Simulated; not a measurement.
**SrTl2: one candidate structure**

Where does SrTl2 go from the start given, fluorite type (Fm-3m, No. 225)?

Computed with an electronic-structure code (DFT PBE, scalar-relativistic, plane waves, PAW, unless a step's input says otherwise).

**1. The system as given**

The structure is cubic, space group Fm-3m (No. 225). The conventional cell has a = 7.133 Å, b = 7.133 Å, c = 7.133 Å, α = 90.00°, β = 90.00°, γ = 90.00°. Around Sr (site symmetry m-3m) lie 8 Tl at 3.09 Å. Tl (site symmetry -43m) is surrounded by 4 Sr at 3.09 Å.

As a file:

```
CELL_PARAMETERS angstrom
0.00000 3.56642 3.56642
3.56642 0.00000 3.56642
3.56642 3.56642 0.00000
ATOMIC_POSITIONS crystal
Sr 0.00000 0.00000 0.00000
Tl 0.25000 0.25000 0.25000
Tl 0.75000 0.75000 0.75000
```

This is candidate A: fluorite type (Fm-3m, No. 225).

**2. Quick check of gap, pressure and forces (candidate A)**

Contents of input.yaml:

```yaml
crystal:
  lattice:
    - [0.0, 3.5664218461, 3.5664218461]
    - [3.5664218461, 0.0, 3.5664218461]
    - [3.5664218461, 3.5664218461, 0.0]
  atoms:
    - { symbol: Sr, position: [0.0, 0.0, 0.0] }
    - { symbol: Tl, position: [0.25, 0.25, 0.25] }
    - { symbol: Tl, position: [0.75, 0.75, 0.75] }
basis:
  ecutwfc: 420
kpoints:
  mp_grid: { grid: [4, 4, 4] }
hamiltonian:
  xc: pbe
scf:
  occupations: { method: gaussian, width: 0.1 }
  lower_state_search: "off"
output:
  forces: true
  stress: true
  eigenvalues: true
```

Started as:

```sh
dft run input.yaml --threads 1 --pin off --max-ram 2560MiB --backend cpu --events-out ev --progress --plain --runs-dir out
```

What it wrote, shortened:

```text
[...]
SCF converged after 6 iterations
Free energy (F): -26431.820848 eV
[...]
E sigma→0 (E₀):  -26431.810154 eV
Entropy (-TS):   -0.021388 eV (-7.129 meV/atom)
Fermi energy:    9.425834 eV
[...]
--- Forces (eV/Å), atoms counted from 1 ---
  atom   1  Sr     0.00000000     0.00000000     0.00000000
  atom   2  Tl     0.00000000     0.00000000     0.00000000
  atom   3  Tl     0.00000000     0.00000000     0.00000000
[...]
--- Stress (GPa, compression-positive) ---
        9.072628      -0.000000      -0.000000
        0.000000       9.072628       0.000000
        0.000000       0.000000       9.072628
  P = ⅓ Tr σ = 9.0726 GPa (90.726 kbar)
--- Band table (eV; the first three rows and the last of 8) ---
  k-point 0: bands = ["-25.6397", "-7.8737", "-7.8737", "-7.8737", "-2.3140", "-2.3140", "-2.0251", "-2.0251", "-2.0251", "-1.9075", "-1.9075", "-1.9075", "-1.6764", "-1.6764", "0.9660", "6.1746", "8.7733", "8.7733", "8.7733", "13.1516", "13.1516", "14.1492"]
[...]
```

Wall time 2.2 s (1 thread of Intel Xeon Platinum 8259CL at 2.50GHz (Skylake/Cascade Lake), shared host); peak memory 0.38 GiB.

Read-out: pressure 9.1 GPa, largest force 0.00 eV/Å, gap on this mesh none (metal). Stress or forces are large, so a loose relaxation on a coarse mesh comes first.

**3. A loose first relaxation (candidate A)**

Edit input.yaml of step 2 so:

```diff
@@ -22 +22,6 @@
   eigenvalues: true
+relax:
+  adjacent_minimum: "off"
+  f_tol: 0.04
+  max_steps: 70
+  cell: { stress_tol: 0.4 }
```

Started as:

```sh
dft run input.yaml --threads 1 --pin off --max-ram 2560MiB --backend cpu --events-out ev --progress --plain --runs-dir out
```

What it wrote:

```text
Warning: RAYON_NUM_THREADS=1 ignored (pool sized by the plan → 1); use --threads N
Engine: dft, x86_64-unknown-linux-gnu
Pseudopotentials: kind: paw
Pseudopotential: Sr, paw, valence charge 10, recommended cutoff 420 eV (normal), Sr.paw
Pseudopotential: Tl, paw, valence charge 13, recommended cutoff 420 eV (normal), Tl.paw
Functional definition: PBE
  parameter kappa = 0.804
  parameter beta = 0.06672455060314922
  exchange = pbe_x(kappa = kappa, mu = beta*pi^2/3)
  correlation = pbe_c(beta = beta)
Crystal: 3 atoms, lattice volume = 90.725 Å³
Basis set: ecut = 420 eV, 1807 PW (Γ), exchange–correlation on 72×72×72 points (8 copies of the dense FFT grid, shifted against one another)
Bands: 22, of which v1, the nominal top of the filled ones, is band 18 counted from 1 (17 counted from 0)
Symmetry: 48 space group operations
Space group: Fm-3m (ITA 225), of the structure as read, at distance tolerance 4.5e-5 Å
k-points: 8 of 64
Non-local potential: Sr, projectors of the file, l = 0: 3, l = 1: 2, l = 2: 2
Non-local potential: Tl, projectors of the file, l = 0: 2, l = 1: 2, l = 2: 2, l = 3: 1
PAW form: soft (Blöchl's): semilocal exchange-correlation on the pseudo side does not see the compensation charge
PAW one-centre angular grid: Sr, 110 points (default); XC on 64 Gauss nodes
PAW one-centre angular grid: Tl, 590 points (default); XC on 64 Gauss nodes
Initial density: superposition of atomic densities (neutral atoms: chi_scale 0, normalization atom), corrected by the library's trained network
Initial wavefunctions: pseudopotential atomic-orbital guess
Functional: x = pbe(κ = 0.804, μ = 0.2195149727645171), c = pbe(β = 0.06672455060314922)
SCF iter   1: F=—  HF=-26431.818612 eV  |F-HF|=—  |Δ(HF+E_count)|=         —  Δρ=1.74e-3  dr2=2.21e-3  ethr=1.77e-3  ⟨swp⟩=7.0  Hψ=995  notcnv=0
preconditioner: auto → LDOS  [insulator: Δε(μ)=0.177 eV  Ē_g=13.045 eV  σ=0.100 eV  W_gap=0.65  n_scr=14 (ndim 8)  ℏωp=22.7 eV  f_vac=0.020  D(μ)=4.29/eV (n_scr^D=50)  ε∞_Penn≈4.0  β→1.0]
SCF iter   2: F=—  HF=-26431.820855 eV  |F-HF|=—  |Δ(HF+E_count)|=   2.24e-3  Δρ=8.43e-4  dr2=7.26e-4  ethr=6.14e-6  ⟨swp⟩=2.2  Hψ=381  notcnv=0
SCF iter   3: F=—  HF=-26431.820822 eV  |F-HF|=—  |Δ(HF+E_count)|=   3.25e-5  Δρ=4.26e-4  dr2=1.59e-4  ethr=2.02e-6  ⟨swp⟩=2.0  Hψ=287  notcnv=0
SCF iter   4: F=—  HF=-26431.820835 eV  |F-HF|=—  |Δ(HF+E_count)|=   1.32e-5  Δρ=1.72e-4  dr2=3.00e-5  ethr=4.40e-7  ⟨swp⟩=2.1  Hψ=281  notcnv=0
SCF iter   5: F=—  HF=-26431.820848 eV  |F-HF|=—  |Δ(HF+E_count)|=   1.31e-5  Δρ=4.27e-5  dr2=2.87e-6  ethr=8.33e-8  ⟨swp⟩=2.9  Hψ=318  notcnv=0
SCF iter   6: F=-26431.820848 eV  HF=-26431.820848 eV  |F-HF|=4.82e-9  |Δ(HF+E_count)|=   2.55e-7  Δρ=7.31e-6  dr2=4.92e-8  ethr=2.78e-10  ⟨swp⟩=5.9  Hψ=1007  notcnv=0
SCF 1 converged in 6 iterations: F = -26431.820848 eV  dr2 = 4.92e-8
relax step   1: F+E_penalty+E_count = -26431.82084812 eV  Δ(F+E_penalty+E_count) = +0.000e0 eV  max|allowed force component| = 1.079e-17 eV/Å  Δτ_max = 0.0000 Å  P = +9.073 GPa  Ω = 90.725 Å³  (6 SCF iters, dr2 threshold 1.00e-7 eV, accepted)
Crystal: 3 atoms, lattice volume = 104.651 Å³
Basis set: ecut = 420 eV, 2085 PW (Γ), exchange–correlation on 72×72×72 points (8 copies of the dense FFT grid, shifted against one another)
Initial density: handed on by an earlier stage of this run
Initial wavefunctions: those handed on with the density
iter 1 solved again at ethr=2.10e-4 eV; its pass at ethr=3.10e-3 eV (dr2=7.58e-2 eV) is discarded
SCF iter   1: F=—  HF=-26432.330557 eV  |F-HF|=—  |Δ(HF+E_count)|=         —  Δρ=5.51e-3  dr2=7.81e-2  ethr=2.10e-4  ⟨swp⟩=1.1  Hψ=1023  notcnv=0
preconditioner: auto → LDOS  [insulator: Δε(μ)=0.119 eV  Ē_g=12.883 eV  σ=0.100 eV  W_gap=0.57  n_scr=14 (ndim 8)  ℏωp=21.2 eV  f_vac=0.037  D(μ)=5.29/eV (n_scr^D=58)  ε∞_Penn≈3.7  β→1.0]
SCF iter   2: F=—  HF=-26432.306337 eV  |F-HF|=—  |Δ(HF+E_count)|=   2.42e-2  Δρ=4.45e-3  dr2=2.44e-2  ethr=2.10e-4  ⟨swp⟩=2.5  Hψ=326  notcnv=0
SCF iter   3: F=—  HF=-26432.302373 eV  |F-HF|=—  |Δ(HF+E_count)|=   3.96e-3  Δρ=1.98e-3  dr2=9.58e-3  ethr=6.77e-5  ⟨swp⟩=2.0  Hψ=296  notcnv=0
SCF iter   4: F=—  HF=-26432.300632 eV  |F-HF|=—  |Δ(HF+E_count)|=   1.74e-3  Δρ=8.86e-4  dr2=2.51e-3  ethr=2.66e-5  ⟨swp⟩=2.6  Hψ=318  notcnv=0
SCF iter   5: F=—  HF=-26432.299758 eV  |F-HF|=—  |Δ(HF+E_count)|=   8.75e-4  Δρ=2.28e-4  dr2=1.60e-4  ethr=6.96e-6  ⟨swp⟩=2.1  Hψ=227  notcnv=0
SCF iter   6: F=—  HF=-26432.299717 eV  |F-HF|=—  |Δ(HF+E_count)|=   4.05e-5  Δρ=5.89e-5  dr2=5.05e-6  ethr=4.44e-7  ⟨swp⟩=2.2  Hψ=317  notcnv=0
SCF iter   7: F=-26432.299719 eV  HF=-26432.299719 eV  |F-HF|=2.14e-8  |Δ(HF+E_count)|=   2.02e-6  Δρ=1.15e-5  dr2=2.84e-7  ethr=8.33e-10  ⟨swp⟩=7.8  Hψ=1076  notcnv=0
SCF 2 converged in 7 iterations: F = -26432.299719 eV  dr2 = 2.84e-7
relax step   2: F+E_penalty+E_count = -26432.29971927 eV  Δ(F+E_penalty+E_count) = -4.789e-1 eV  max|allowed force component| = 2.120e-17 eV/Å  Δτ_max = 0.0000 Å  P = +2.774 GPa  Ω = 104.651 Å³  energy of the carried Pulay correction = -2.370e-3 eV  (7 SCF iters, dr2 threshold 3.00e-7 eV, accepted)
Crystal: 3 atoms, lattice volume = 112.222 Å³
Basis set: ecut = 420 eV, 2133 PW (Γ), exchange–correlation on 72×72×72 points (8 copies of the dense FFT grid, shifted against one another)
iter 1 solved again at ethr=4.89e-5 eV; its pass at ethr=3.10e-3 eV (dr2=1.76e-2 eV) is discarded
SCF iter   1: F=—  HF=-26432.388247 eV  |F-HF|=—  |Δ(HF+E_count)|=         —  Δρ=2.46e-3  dr2=1.75e-2  ethr=4.89e-5  ⟨swp⟩=1.1  Hψ=1101  notcnv=0
preconditioner: auto → LDOS  [metal: Δε(μ)=0.080 eV  Ē_g=12.670 eV  σ=0.100 eV  W_gap=0.43  n_scr=14 (ndim 8)  ℏωp=20.4 eV  f_vac=0.037  D(μ)=6.23/eV (n_scr^D=58)  β→1.0]
SCF iter   2: F=—  HF=-26432.382774 eV  |F-HF|=—  |Δ(HF+E_count)|=   5.47e-3  Δρ=1.95e-3  dr2=5.62e-3  ethr=4.86e-5  ⟨swp⟩=2.0  Hψ=289  notcnv=0
SCF iter   3: F=—  HF=-26432.382079 eV  |F-HF|=—  |Δ(HF+E_count)|=   6.95e-4  Δρ=9.82e-4  dr2=2.60e-3  ethr=1.56e-5  ⟨swp⟩=2.0  Hψ=288  notcnv=0
SCF iter   4: F=—  HF=-26432.381531 eV  |F-HF|=—  |Δ(HF+E_count)|=   5.48e-4  Δρ=3.81e-4  dr2=5.22e-4  ethr=7.24e-6  ⟨swp⟩=2.9  Hψ=327  notcnv=0
SCF iter   5: F=—  HF=-26432.381382 eV  |F-HF|=—  |Δ(HF+E_count)|=   1.49e-4  Δρ=1.07e-4  dr2=2.98e-5  ethr=1.45e-6  ⟨swp⟩=2.1  Hψ=227  notcnv=0
SCF iter   6: F=—  HF=-26432.381367 eV  |F-HF|=—  |Δ(HF+E_count)|=   1.54e-5  Δρ=3.68e-5  dr2=1.80e-6  ethr=8.27e-8  ⟨swp⟩=2.2  Hψ=318  notcnv=0
SCF iter   7: F=-26432.381368 eV  HF=-26432.381368 eV  |F-HF|=5.65e-8  |Δ(HF+E_count)|=   1.33e-6  Δρ=6.99e-6  dr2=1.03e-7  ethr=8.33e-10  ⟨swp⟩=7.8  Hψ=891  notcnv=0
SCF 3 converged in 7 iterations: F = -26432.381368 eV  dr2 = 1.03e-7
relax step   3: F+E_penalty+E_count = -26432.38136838 eV  Δ(F+E_penalty+E_count) = -8.165e-2 eV  max|allowed force component| = 4.048e-17 eV/Å  Δτ_max = 0.0000 Å  P = +0.848 GPa  Ω = 112.222 Å³  energy of the carried Pulay correction = -3.450e-3 eV  (7 SCF iters, dr2 threshold 3.00e-7 eV, accepted)
Crystal: 3 atoms, lattice volume = 115.914 Å³
Basis set: ecut = 420 eV, 2229 PW (Γ), exchange–correlation on 72×72×72 points (8 copies of the dense FFT grid, shifted against one another)
iter 1 solved again at ethr=9.81e-6 eV; its pass at ethr=3.10e-3 eV (dr2=3.53e-3 eV) is discarded
SCF iter   1: F=—  HF=-26432.393369 eV  |F-HF|=—  |Δ(HF+E_count)|=         —  Δρ=1.08e-3  dr2=3.55e-3  ethr=9.81e-6  ⟨swp⟩=1.0  Hψ=977  notcnv=0
preconditioner: auto → LDOS  [metal: Δε(μ)=0.061 eV  Ē_g=12.576 eV  σ=0.100 eV  W_gap=0.33  n_scr=14 (ndim 8)  ℏωp=20.1 eV  f_vac=0.037  D(μ)=6.62/eV (n_scr^D=58)  β→1.0]
SCF iter   2: F=—  HF=-26432.392225 eV  |F-HF|=—  |Δ(HF+E_count)|=   1.14e-3  Δρ=8.30e-4  dr2=1.12e-3  ethr=9.81e-6  ⟨swp⟩=2.0  Hψ=289  notcnv=0
SCF iter   3: F=—  HF=-26432.392121 eV  |F-HF|=—  |Δ(HF+E_count)|=   1.04e-4  Δρ=4.56e-4  dr2=5.68e-4  ethr=3.11e-6  ⟨swp⟩=2.0  Hψ=288  notcnv=0
SCF iter   4: F=—  HF=-26432.391970 eV  |F-HF|=—  |Δ(HF+E_count)|=   1.51e-4  Δρ=1.49e-4  dr2=6.61e-5  ethr=1.58e-6  ⟨swp⟩=2.0  Hψ=277  notcnv=0
SCF iter   5: F=—  HF=-26432.391968 eV  |F-HF|=—  |Δ(HF+E_count)|=   1.83e-6  Δρ=4.27e-5  dr2=2.87e-6  ethr=1.84e-7  ⟨swp⟩=2.1  Hψ=316  notcnv=0
SCF iter   6: F=-26432.391970 eV  HF=-26432.391970 eV  |F-HF|=1.71e-7  |Δ(HF+E_count)|=   2.59e-6  Δρ=1.20e-5  dr2=2.14e-7  ethr=8.33e-10  ⟨swp⟩=5.4  Hψ=986  notcnv=0
SCF 4 converged in 6 iterations: F = -26432.391970 eV  dr2 = 2.14e-7
relax step   4: F+E_penalty+E_count = -26432.39197047 eV  Δ(F+E_penalty+E_count) = -1.060e-2 eV  max|allowed force component| = 4.973e-17 eV/Å  Δτ_max = 0.0000 Å  P = +0.134 GPa  Ω = 115.914 Å³  energy of the carried Pulay correction = -3.933e-3 eV  (6 SCF iters, dr2 threshold 3.00e-7 eV, accepted)
Basis set: ecut = 420 eV, 2229 PW (Γ), exchange–correlation on 80×80×80 points (8 copies of the dense FFT grid, shifted against one another)
Initial wavefunctions: pseudopotential atomic-orbital guess (no wavefunctions were taken with the density)
iter 1 solved again at ethr=1.67e-7 eV; its pass at ethr=3.10e-3 eV (dr2=6.03e-5 eV) is discarded
SCF iter   1: F=—  HF=-26432.394502 eV  |F-HF|=—  |Δ(HF+E_count)|=         —  Δρ=1.44e-4  dr2=2.98e-6  ethr=1.67e-7  ⟨swp⟩=3.9  Hψ=1575  notcnv=0
preconditioner: auto → LDOS  [metal: Δε(μ)=0.059 eV  Ē_g=12.548 eV  σ=0.100 eV  W_gap=0.32  n_scr=14 (ndim 8)  ℏωp=20.1 eV  f_vac=0.035  D(μ)=6.60/eV (n_scr^D=58)  β→1.0]
SCF iter   2: F=—  HF=-26432.394601 eV  |F-HF|=—  |Δ(HF+E_count)|=   9.85e-5  Δρ=3.12e-5  dr2=9.31e-7  ethr=8.28e-9  ⟨swp⟩=2.0  Hψ=311  notcnv=0
SCF iter   3: F=—  HF=-26432.394600 eV  |F-HF|=—  |Δ(HF+E_count)|=   3.23e-7  Δρ=9.96e-6  dr2=1.02e-7  ethr=2.59e-9  ⟨swp⟩=2.0  Hψ=289  notcnv=0
SCF iter   4: F=—  HF=-26432.394600 eV  |F-HF|=—  |Δ(HF+E_count)|=   5.13e-8  Δρ=2.52e-6  dr2=8.66e-9  ethr=2.83e-10  ⟨swp⟩=2.0  Hψ=284  notcnv=0
SCF iter   5: F=-26432.394600 eV  HF=-26432.394600 eV  |F-HF|=5.71e-10  |Δ(HF+E_count)|=   8.80e-9  Δρ=8.17e-7  dr2=1.15e-9  ethr=5.33e-12  ⟨swp⟩=6.0  Hψ=807  notcnv=0
SCF 5 converged in 5 iterations: F = -26432.394600 eV  dr2 = 1.15e-9
relax step   5: F+E_penalty+E_count = -26432.39460031 eV  Δ(F+E_penalty+E_count) = -2.630e-3 eV  max|allowed force component| = 4.048e-17 eV/Å  Δτ_max = 0.0000 Å  P = +0.146 GPa  Ω = 115.914 Å³  stress off target by 1.46e-1 GPa  SCF on the basis re-selected at this cell (its energy is not comparable with the rows above)  (5 SCF iters)
basis re-selected at this cell: Δ(F+E_penalty+E_count) = -2.630e-3 eV, ΔP = +0.012 GPa vs the last step (what re-selecting the basis moved, of the pressure what is left beyond the Pulay correction that the steps carried, after the strain that the cell walked since its last selection, with what the two solves' SCF thresholds leave and, on support functions, any second-order correction that the steps lacked; it is no measure of the basis error at this ecutwfc). The dense FFT grid was sized anew with the basis: this SCF ran on 40×40×40 points, the steps before it on 36×36×36, so part of this shift can come from that change (see relax.cell in the input reference). This SCF's stress stands 1.46e-1 GPa from its target on what of the cell is left free (relax.cell.stress_tol is 4.00e-1 GPa) and its largest allowed force component is 4.05e-17 eV/Å (relax.f_tol is 4.00e-2 eV/Å): within both
SCF converged after 5 iterations
Free energy (F): -26432.394600 eV
Harris-Foulkes:  -26432.394600 eV  (|F-HF|=5.71e-10)
Internal energy: -26432.361609 eV  (E = F + TS)
E sigma→0 (E₀):  -26432.378104 eV
Entropy (-TS):   -0.032992 eV (-10.997 meV/atom)
Fermi energy:    6.787571 eV
--- Per-component energies (eV) ---
  E_band       = -186.853041
  E_kinetic    = 911.462335
  E_local      = -2945.695063  (includes V_loc(G=0)·N_el)
  E_nonlocal   = 835.351314
  E_hartree    = 1021.659382
  E_xc         = -632.982408
  E_vxc        = -444.125425  (∫ρ·V_xc dr)
  E_paw        = -23023.553971  (= ΣΔE_a)
  E_vpaw       = -587.164875  (= ΣTr[D̂ρ^β])
  E_aug_tail   = 0.000066  (compensation charges beyond the density's cutoff)
  E_ewald      = -2598.603264
  E_smearing   = -0.032992  (= −TS)
  E_closure    = 0.000000  (closes the sum)
  Σ components = -26432.394600   (vs F -26432.394600, Δ=0.00e0)
--- Forces (eV/Å), atoms counted from 1 ---
  atom   1  Sr    -0.00000000     0.00000000     0.00000000
  atom   2  Tl     0.00000000     0.00000000     0.00000000
  atom   3  Tl    -0.00000000    -0.00000000    -0.00000000
  max |Σ_I F_I| component: 1.62e-17 eV/Å
--- Stress (GPa, compression-positive) ---
        0.145796      -0.000000      -0.000000
       -0.000000       0.145796       0.000000
       -0.000000       0.000000       0.145796
  P = ⅓ Tr σ = 0.1458 GPa (1.458 kbar)
--- Band table (eV; the first three rows and the last of 8) ---
  k-point 0: bands = ["-28.9095", "-10.9773", "-10.9773", "-10.9773", "-4.7069", "-4.7069", "-4.6037", "-4.6037", "-4.6037", "-4.5121", "-4.5121", "-4.5121", "-4.3825", "-4.3825", "-0.8548", "2.7399", "6.4059", "6.4059", "6.4059", "10.0462", "10.0462", "10.6846"]
  k-point 1: bands = ["-28.9092", "-10.9860", "-10.9774", "-10.9774", "-4.6603", "-4.6603", "-4.6164", "-4.5944", "-4.5944", "-4.5249", "-4.5249", "-4.5204", "-4.4322", "-4.4322", "-0.4081", "1.9231", "6.7236", "6.7236", "7.4135", "8.8429", "8.9469", "8.9469"]
  k-point 2: bands = ["-28.9089", "-10.9946", "-10.9776", "-10.9776", "-4.5871", "-4.5795", "-4.5795", "-4.5716", "-4.5501", "-4.5501", "-4.5464", "-4.5464", "-4.5421", "-4.5421", "0.4919", "0.8697", "7.1090", "7.1090", "7.5809", "8.0245", "8.5085", "8.5085"]
  k-point 7: bands = ["-28.9088", "-10.9885", "-10.9885", "-10.9785", "-4.6361", "-4.6361", "-4.6208", "-4.5965", "-4.5634", "-4.5634", "-4.5470", "-4.5317", "-4.4620", "-4.4620", "0.9637", "0.9637", "5.2487", "5.4994", "8.0172", "8.0172", "9.5440", "10.1666"]
--- Relaxed structure (4 steps of the walk, 4 accepted, 1 SCFs on fresh bases) ---
  F+E_penalty+E_count = -26432.39460031 eV   max|allowed force component| = 4.048e-17 eV/Å   (the final SCF, on the basis selected at the relaxed cell)
  cell:  # Å, volume = 115.9136 Å³
    - [1.2005970352510234e-33, 3.8699151111766272, 3.8699151111766272]
    - [3.8699151111766272, 1.044551266743596e-33, 3.8699151111766272]
    - [3.8699151111766272, 3.8699151111766272, 1.5604576850742748e-34]
  atoms:
    - { symbol: Sr, position: [1.588645013705376e-34, -3.0146285285155714e-34, -9.604997441966113e-35] }
    - { symbol: Tl, position: [0.25, 0.25, 0.25] }
    - { symbol: Tl, position: [0.75, 0.75, 0.75] }
```

It took 13 s on 1 thread of Intel Xeon Platinum 8259CL at 2.50GHz (Skylake/Cascade Lake), shared host; peak memory 0.42 GiB.

The steps of the relaxation:

```
step  energy from step 1 (eV/cell)  largest force component (eV/Å)  pressure (GPa)  volume (Å³)
   1                        0.0000                          0.0000            9.07        90.73
   2                       -0.4789                          0.0000            2.77       104.65
   3                       -0.5605                          0.0000            0.85       112.22
   4                       -0.5711                          0.0000            0.13       115.91
   5                       -0.5738                          0.0000            0.15       115.91
```

Step 1 is the start. Step 5 repeats the geometry before it on a plane-wave basis chosen anew for that cell, so its energy need not be comparable with the rows above.

Lengths and angles in the start's conventional setting:

|  | before | after | change |
| --- | --- | --- | --- |
| a (Å) | 7.133 | 7.740 | +8.5 % |
| b (Å) | 7.133 | 7.740 | +8.5 % |
| c (Å) | 7.133 | 7.740 | +8.5 % |
| volume (Å³/atom) | 30.24 | 38.64 | +27.8 % |
| shortest distance (Å) | 3.089 | 3.351 | +8.5 % |
| space group (0.01 Å) | Fm-3m | Fm-3m | same |

The run keeps the 48 symmetry operations of the start, so it could not have lowered the symmetry.

[end of part 1 of 3]
